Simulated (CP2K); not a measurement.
# CH4BNOSi (SMILES OB1C=N[SiH2]1): MNDO

What is the energy difference between two shapes of CH4BNOSi at MNDO? 

The calculation is run with CP2K 2026.2.

1 further run of the same task is left out (it didn't finish).

## (1) The structure to begin with

CH4BNOSi: 9 atoms, total charge 0, spin state singlet. As SMILES, `OB1C=N[SiH2]1`. The shape is that of a GFN2-xTB optimisation. This is one conformer, not always the lowest.

Bond lengths: O1–B2 1.336 Å, B2–C3 1.564 Å, C3–N4 1.285 Å, B2–Si5 1.977 Å, N4–Si5 1.796 Å, O1–H6 0.958 Å, C3–H7 1.086 Å, Si5–H8 1.463 Å, Si5–H9 1.466 Å. Some angles: O1–B2–C3 125.5°, O1–B2–Si5 139.8°, C3–B2–Si5 84.2°, B2–C3–N4 100.7°, C3–N4–Si5 100.6°, B2–Si5–N4 71.2°, B2–O1–H6 119.3°, B2–C3–H7 138.8°, N4–C3–H7 119.6°, B2–Si5–H8 122.5°.

## (2) A single-point energy at MNDO

File molecule.xyz:

```xyz
9

O     -0.412630     1.692860    -1.118940
B      0.107550     0.766570    -0.309160
C      1.086060    -0.373390    -0.743150
N      0.579750    -1.374340    -0.116450
Si    -0.465870    -0.526380     1.072060
H     -1.203830     2.160050    -0.849140
H      1.880410    -0.537710    -1.464980
H      0.218470    -0.658710     2.358560
H     -1.789900    -1.148950     1.171210
```

File gas.inp:

```
&GLOBAL
    PROJECT gas
    RUN_TYPE ENERGY
    PRINT_LEVEL MEDIUM
&END GLOBAL
&FORCE_EVAL
    METHOD QUICKSTEP
    &DFT
        # Quickstep
        &QS
            METHOD MNDO
            EPS_DEFAULT 1.0E-10
            &SE
                &COULOMB
                    CUTOFF [angstrom] 50
                    RC_RANGE [angstrom] 0
                &END COULOMB
                &EXCHANGE
                    CUTOFF [angstrom] 50
                    RC_RANGE [angstrom] 0
                &END EXCHANGE
            &END SE
        &END QS
        # no periodic images
        &POISSON
            PERIODIC NONE
            POISSON_SOLVER ANALYTIC
        &END POISSON
        &SCF
            SCF_GUESS ATOMIC
            EPS_SCF 1.0E-06
            MAX_SCF 150
            ADDED_MOS 4
            &DIAGONALIZATION
                ALGORITHM STANDARD
            &END DIAGONALIZATION
            &MIXING
                METHOD DIRECT_P_MIXING
                ALPHA 0.4
            &END MIXING
        &END SCF
        # extra output
        &PRINT
            &MOMENTS
                PERIODIC F
                REFERENCE COM
                MAX_MOMENT 1
            &END MOMENTS
            &MO ON
                ENERGIES T
                OCCUPATION_NUMBERS T
                NDIGITS 6
                &EACH
                    QS_SCF 0
                &END EACH
                ADD_LAST NUMERIC
            &END MO
            &HIRSHFELD OFF
            &END HIRSHFELD
        &END PRINT
    &END DFT
    # structure
    &SUBSYS
        # vacuum box
        &CELL
            ABC 19.7 19.5 19.8
            PERIODIC NONE
        &END CELL
        &TOPOLOGY
            COORD_FILE_NAME molecule.xyz
            COORD_FILE_FORMAT XYZ
            &CENTER_COORDINATES
            &END CENTER_COORDINATES
        &END TOPOLOGY
    &END SUBSYS
&END FORCE_EVAL
```

Run with:

```sh
$ OMP_NUM_THREADS=1 cp2k.psmp -i gas.inp > gas.out 2>&1
```

Log:

```text
CP2K| version string:                                       CP2K version 2026.2
[...]
 GLOBAL| Method name                                                        CP2K
[...]
 GLOBAL| Run type                                                         ENERGY
[...]
                             - Atoms:                                          9
[...]
                             - Spherical basis functions:                     24
[...]
 Number of electrons:                                                         26
[...]
     1 P_Mix/Diag. 0.40E+00    0.0     0.67568571       -24.8760806313 -2.49E+01
[...]
    19 DIIS/Diag.  0.34E-06    0.0     0.00000083       -32.0375000471 -1.62E-11
  *** SCF run converged in    19 steps ***
  Core-core repulsion energy [eV]:                           1659.49638790380277
  Core Hamiltonian energy [eV]:                             -1376.60863226609922
  Two-electron integral energy [eV]:                        -2309.34493444829423
  Electronic energy [eV]:                                   -2531.28109949024656
  Total energy [eV]:                                         -871.78471158644368
  Atomic reference energy [eV]:                               870.23131494237418
  Heat of formation [kcal/mol]:                               -35.82218045066081
[...]
 SE_DIPOLE| Moment [Debye]          2.08729738      -2.56576416      -1.34410674
 SE_DIPOLE| Derivative [a.u.]       0.00000000       0.00000000       0.00000000
 ENERGY| Total FORCE_EVAL ( QS ) energy [hartree]            -32.037500047113419
[...]
```

Run time: 0.26 s. Hardware: 1 thread of Arm Neoverse V1, shared host.

## (3) The distorted shape

File molecule.xyz:

```xyz
9

O     -0.342426     1.705228    -1.256561
B      0.196224     0.811864    -0.244616
C      1.119441    -0.373510    -0.747275
N      0.748380    -1.299515     0.010451
Si    -0.433421    -0.558427     0.921038
H     -1.302236     2.240560    -0.750488
H      1.706456    -0.637199    -1.437067
H      0.131953    -0.637658     2.346440
H     -1.678464    -1.061342     1.123521
```

File gas.inp:

```
&force_eval
    method QS
    &dft
        &qs
            method MNDO
            eps_default 1.0E-10
            &se
                &coulomb
                    cutoff [angstrom] 50
                    rc_range [angstrom] 0
                &end coulomb
                &exchange
                    cutoff [angstrom] 50
                    rc_range [angstrom] 0
                &end exchange
            &end se
        &end qs
        &poisson
            periodic NONE
            poisson_solver ANALYTIC
        &end poisson
        &scf
            scf_guess ATOMIC
            eps_scf 1.0E-06
            max_scf 150
            added_mos 4
            &diagonalization
                algorithm STANDARD
            &end diagonalization
            &mixing
                method DIRECT_P_MIXING
                alpha 0.4
            &end mixing
        &end scf
        &print
            &moments
                periodic F
                reference COM
                max_moment 1
            &end moments
            &mo ON
                energies T
                occupation_numbers T
                ndigits 6
                &each
                    qs_scf 0
                &end each
                add_last NUMERIC
            &end mo
            &hirshfeld OFF
            &end hirshfeld
        &end print
    &end dft
    &subsys
        &cell
            abc 19.4 19.5 19.8
            periodic NONE
        &end cell
        &topology
            coord_file_name molecule.xyz
            coord_file_format XYZ
            &center_coordinates
            &end center_coordinates
        &end topology
    &end subsys
&end force_eval

&global
    project_name gas
    run_type ENERGY
    print_level MEDIUM
&end global
```

Run with:

```sh
$ OMP_NUM_THREADS=1 cp2k.psmp -i gas.inp > gas.out 2>&1
```

Log:

```text
CP2K| version string:                                       CP2K version 2026.2
[...]
 GLOBAL| Method name                                                        CP2K
[...]
 GLOBAL| Run type                                                         ENERGY
[...]
                             - Atoms:                                          9
[...]
                             - Spherical basis functions:                     24
[...]
 Number of electrons:                                                         26
[...]
     1 P_Mix/Diag. 0.40E+00    0.0     0.73930742       -24.9315664910 -2.49E+01
[...]
    19 DIIS/Diag.  0.12E-06    0.0     0.00000022       -31.9300152820 -1.68E-12
  *** SCF run converged in    19 steps ***
  Core-core repulsion energy [eV]:                           1661.42409657068220
  Core Hamiltonian energy [eV]:                             -1373.87676101680972
  Two-electron integral energy [eV]:                        -2312.81447587757566
  Electronic energy [eV]:                                   -2530.28399895559778
  Total energy [eV]:                                         -868.85990238491536
  Atomic reference energy [eV]:                               870.23131494237418
  Heat of formation [kcal/mol]:                                31.62552738422985
[...]
 SE_DIPOLE| Moment [Debye]          2.48015390      -1.56884579      -0.50772789
 SE_DIPOLE| Derivative [a.u.]       0.00000000       0.00000000       0.00000000
 ENERGY| Total FORCE_EVAL ( QS ) energy [hartree]            -31.930015282025899
[...]
```

Run time: 0.28 s. Hardware: 1 thread of Arm Neoverse V1, shared host.

## (4) Outcome

At MNDO:

| quantity | value |
| --- | --- |
| first shape: total energy | -32.03750 Eh |
| first shape: dipole moment | 3.57 D |
| first shape: HOMO energy | -9.66 eV |
| first shape: LUMO energy | 0.46 eV |
| first shape: HOMO–LUMO gap | 10.11 eV |
| first shape: heat of formation | -35.8 kcal/mol |
| distorted shape: total energy | -31.93002 Eh |
| distorted shape: dipole moment | 2.98 D |
| distorted shape: HOMO energy | -9.91 eV |
| distorted shape: LUMO energy | -0.23 eV |
| distorted shape: HOMO–LUMO gap | 9.69 eV |
| distorted shape: heat of formation | 31.6 kcal/mol |
| energy change with the atoms displaced | 2.925 eV |

With the atoms displaced the energy rises by 2.92 eV (67 kcal/mol). The first shape isn't relaxed at this level, so the change isn't measured from a minimum.
